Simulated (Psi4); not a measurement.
# C2H2Br (SMILES C=[C]Br) at UHSE06/def2-SVPD

Aim: the vertical ionisation energy of C2H2Br at UHSE06/def2-SVPD, from 2 runs. 

The results are computed with Psi4 1.11.

2 further runs of the same task are left out: 2 set aside as unsound or not needed.

## 1. The system as given

The species is C2H2Br (5 atoms), meant as a doublet with charge 0. As SMILES, `C=[C]Br`. Geometry: relaxed at GFN2-xTB.

Bond lengths: C1–C2 1.297 Å, C2–Br3 1.827 Å, C1–H4 1.088 Å, C1–H5 1.079 Å. Angles: C1–C2–Br3 136.8°, C2–C1–H4 124.6°, C2–C1–H5 120.2°, H4–C1–H5 115.1°.

## 2. Energy and gradient at UHSE06/def2-SVPD

Input file c2h2br.xyz:

```xyz
5
C2H2Br
C      0.563690    -0.150230    -0.155940
C     -0.681150    -0.358630     0.144500
Br    -2.129390     0.658960     0.596080
H      1.034560     0.829790    -0.195840
H      1.212290    -0.979900    -0.388790
```

Input file job.py:

```python
import psi4

psi4.set_memory('1600 MB')
psi4.set_num_threads(1)
psi4.set_output_file('output.dat', False)

with open('c2h2br.xyz') as f:
    atoms = ''.join(f.readlines()[2:])
geom = psi4.geometry('0 2\n' + atoms + 'symmetry c1')

psi4.set_options({
    'basis': 'def2-SVPD',
    'reference': 'uks',
    'puream': True,
    'e_convergence': 1e-09,
    'd_convergence': 1e-08,
    'scf_type': 'pk',
    'dft_radial_points': 99,
    'dft_spherical_points': 590,
    'maxiter': 200,
})

e_tot, wfn = psi4.gradient('HSE06', return_wfn=True)
print('gradient / Eh bohr^-1')
print(e_tot.np.round(6))
print(f'energy = {wfn.energy():.10f} Eh')
```

Run with:

```sh
$ python job.py
```

output.dat:

```text
[...]
  Running in c1 symmetry.
[...]
  Nuclear repulsion =  133.368933938146881
[...]
  Multiplicity = 2
[...]
  Nalpha       = 25
  Nbeta        = 24
[...]
    Number of basis functions: 97
[...]
   @UKS iter   1: -2650.27487066428694   -1.30873e+00   1.44083e-02 DIIS/ADIIS
[...]
   @UKS iter  15: -2650.69453633381045    2.04636e-11   2.64497e-09 DIIS
[...]
   @S^2 Observed:                7.639834962E-01
[...]
    Orbital Energies [Eh]
    ---------------------
    Alpha Occupied:
       1A   -483.223379     2A    -62.646439     3A    -56.428658
       4A    -56.425400     5A    -56.425011     6A    -10.298613
       7A    -10.238756     8A     -8.795396     9A     -6.606851
      10A     -6.595072    11A     -6.594016    12A     -2.690082
      13A     -2.686710    14A     -2.685924    15A     -2.676382
      16A     -2.676371    17A     -0.858870    18A     -0.760642
      19A     -0.558443    20A     -0.472310    21A     -0.451416
      22A     -0.365283    23A     -0.340639    24A     -0.269506
      25A     -0.242317
    Alpha Virtual:
[...]
  @UKS Final Energy: -2650.69453633381045
   => Energetics <=
    Nuclear Repulsion Energy =            133.3689339381468812
    One-Electron Energy =               -3949.4636744631898182
    Two-Electron Energy =                1243.4432842693759085
    DFT Exchange-Correlation Energy =     -78.0430800781432623
    Empirical Dispersion Energy =           0.0000000000000000
    VV10 Nonlocal Energy =                  0.0000000000000000
    Total Energy =                      -2650.6945363338104471
[...]
 Multipole Moments:
 ------------------------------------------------------------------------------------
     Multipole            Electronic (a.u.)      Nuclear  (a.u.)        Total (a.u.)
 ------------------------------------------------------------------------------------
 L = 1.  Multiply by 2.5417464519 to convert [e a0] to [Debye]
 Dipole X            :         -9.2737189            9.6110085            0.3372896
 Dipole Y            :          2.9716996           -2.8372928            0.1344068
 Dipole Z            :          2.6042594           -2.6792674           -0.0750080
 Magnitude           :                                                    0.3707502
[...]
  -Total Gradient:
     Atom            X                  Y                   Z
    ------   -----------------  -----------------  -----------------
       1       -0.015998039068    -0.006101958735     0.003552679100
       2        0.020931750758     0.004212457229    -0.004968488203
       3        0.000346391656    -0.001020150949    -0.000180666963
       4        0.000201400315    -0.007161496350    -0.000621946250
       5       -0.005482586631     0.010072800619     0.002218856706
[...]
```

Standard output:

```text
gradient / Eh bohr^-1
[[-0.015998 -0.006102  0.003553]
 [ 0.020932  0.004212 -0.004968]
 [ 0.000346 -0.00102  -0.000181]
 [ 0.000201 -0.007161 -0.000622]
 [-0.005483  0.010073  0.002219]]
energy = -2650.6945363338 Eh
```

Run time: 50 s. Hardware: 1 thread of Intel Xeon 6975P-C (Granite Rapids), shared host; peak memory 0.81 GiB.

## 3. The singlet cation at the same level

Input file input.inp:

```
memory 1600 MB

molecule molecule1 {
  1 1
  C      0.563690    -0.150230    -0.155940
  C     -0.681150    -0.358630     0.144500
  Br    -2.129390     0.658960     0.596080
  H      1.034560     0.829790    -0.195840
  H      1.212290    -0.979900    -0.388790
  symmetry c1
  no_reorient
  no_com
}

set {
  basis                def2-SVPD
  puream               true
  e_convergence        1e-09
  d_convergence        1e-08
  scf_type             pk
  dft_radial_points    99
  dft_spherical_points 590
}

result, w = gradient("hse06", return_wfn=True)
oeprop(w, "DIPOLE", "MULLIKEN_CHARGES", "LOWDIN_CHARGES", title="HSE06")
```

Run with:

```sh
$ psi4 input.inp input.out -n 1
```

input.out:

```text
[...]
  Running in c1 symmetry.
[...]
  Nuclear repulsion =  133.368933938146881
[...]
  Multiplicity = 1
[...]
  Nalpha       = 24
  Nbeta        = 24
[...]
    Number of basis functions: 97
[...]
   @RKS iter   1: -2650.00612741128089   -1.03998e+00   1.39225e-02 DIIS/ADIIS
[...]
   @RKS iter  12: -2650.35359731091512   -7.73070e-12   2.46491e-09 DIIS
[...]
    Orbital Energies [Eh]
    ---------------------
    Doubly Occupied:
       1A   -483.505033     2A    -62.926775     3A    -56.709782
       4A    -56.706002     5A    -56.704347     6A    -10.612718
       7A    -10.506312     8A     -9.074517     9A     -6.887972
      10A     -6.875088    11A     -6.869400    12A     -2.970996
      13A     -2.968449    14A     -2.963784    15A     -2.953371
      16A     -2.952995    17A     -1.121321    18A     -1.023323
      19A     -0.805008    20A     -0.725703    21A     -0.698039
      22A     -0.618451    23A     -0.583511    24A     -0.521068
[...]
  @RKS Final Energy: -2650.35359731091512
   => Energetics <=
    Nuclear Repulsion Energy =            133.3689339381468812
    One-Electron Energy =               -3936.0698634186110212
    Two-Electron Energy =                1230.0994451102062612
    DFT Exchange-Correlation Energy =     -77.7521129406568576
    Empirical Dispersion Energy =           0.0000000000000000
    VV10 Nonlocal Energy =                  0.0000000000000000
    Total Energy =                      -2650.3535973109146653
[...]
  -Total Gradient:
     Atom            X                  Y                   Z
    ------   -----------------  -----------------  -----------------
       1        0.015992721011     0.048058164320    -0.000179107404
       2        0.014575102385    -0.094093889546    -0.011357997406
       3       -0.020786772061     0.046529449545     0.009077210625
       4        0.002997394325    -0.012489024313    -0.001786962530
       5       -0.012780432978     0.011979602393     0.004246019527
[...]
 Multipole Moments:
 ------------------------------------------------------------------------------------
     Multipole            Electronic (a.u.)      Nuclear  (a.u.)        Total (a.u.)
 ------------------------------------------------------------------------------------
 L = 1.  Multiply by 2.5417464519 to convert [e a0] to [Debye]
 Dipole X            :        136.5497528         -137.9246092           -1.3748565
 Dipole Y            :        -37.1362959           37.5305845            0.3942886
 Dipole Z            :        -37.8082164           38.1904768            0.3822604
 Magnitude           :                                                    1.4804786
[...]
  Mulliken Charges: (a.u.)
   Center  Symbol    Alpha    Beta     Spin     Total
       1     C     2.86357  2.86357  0.00000  0.27286
       2     C     2.89808  2.89808  0.00000  0.20384
       3    BR    17.35895 17.35895  0.00000  0.28209
       4     H     0.45763  0.45763  0.00000  0.08474
       5     H     0.42177  0.42177  0.00000  0.15646
   Total alpha = 24.00000, Total beta = 24.00000, Total charge =  1.00000
  Lowdin Charges: (a.u.)
   Center  Symbol    Alpha    Beta     Spin     Total
       1     C     2.91087  2.91087  0.00000  0.17826
[...]
```

It took 34 s on 1 thread of Intel Xeon 6975P-C (Granite Rapids), shared host; peak memory 0.82 GiB.

## 4. Outcome

At UHSE06/def2-SVPD:

| quantity | value |
| --- | --- |
| doublet C2H2Br: total energy | -2650.69454 Eh |
| doublet C2H2Br: dipole moment | 0.94 D |
| doublet C2H2Br: HOMO energy (highest over α and β) | -6.59 eV |
| doublet C2H2Br: LUMO energy (lowest over α and β) | -2.88 eV |
| doublet C2H2Br: ⟨S²⟩ | 0.764 |
| doublet C2H2Br: largest force on an atom | 1.127 eV/Å |
| singlet cation: total energy | -2650.35360 Eh |
| singlet cation: HOMO energy | -14.18 eV |
| singlet cation: LUMO energy | -11.79 eV |
| singlet cation: HOMO–LUMO gap | 2.39 eV |
| singlet cation: largest force on an atom | 4.931 eV/Å |
| vertical ionisation energy (to the singlet cation) | 9.277 eV |

In words: Removing an electron at fixed nuclei costs 9.28 eV (214 kcal/mol). The largest force (doublet C2H2Br) is 1.13 eV/Å: the shape isn't a stationary point for this species at this level. Only the singlet of the ionised species was computed; a triplet could lie lower. Mulliken charges (singlet cation) run from +0.08 on H4 to +0.28 on Br3; in a basis this large or diffuse they mean little.
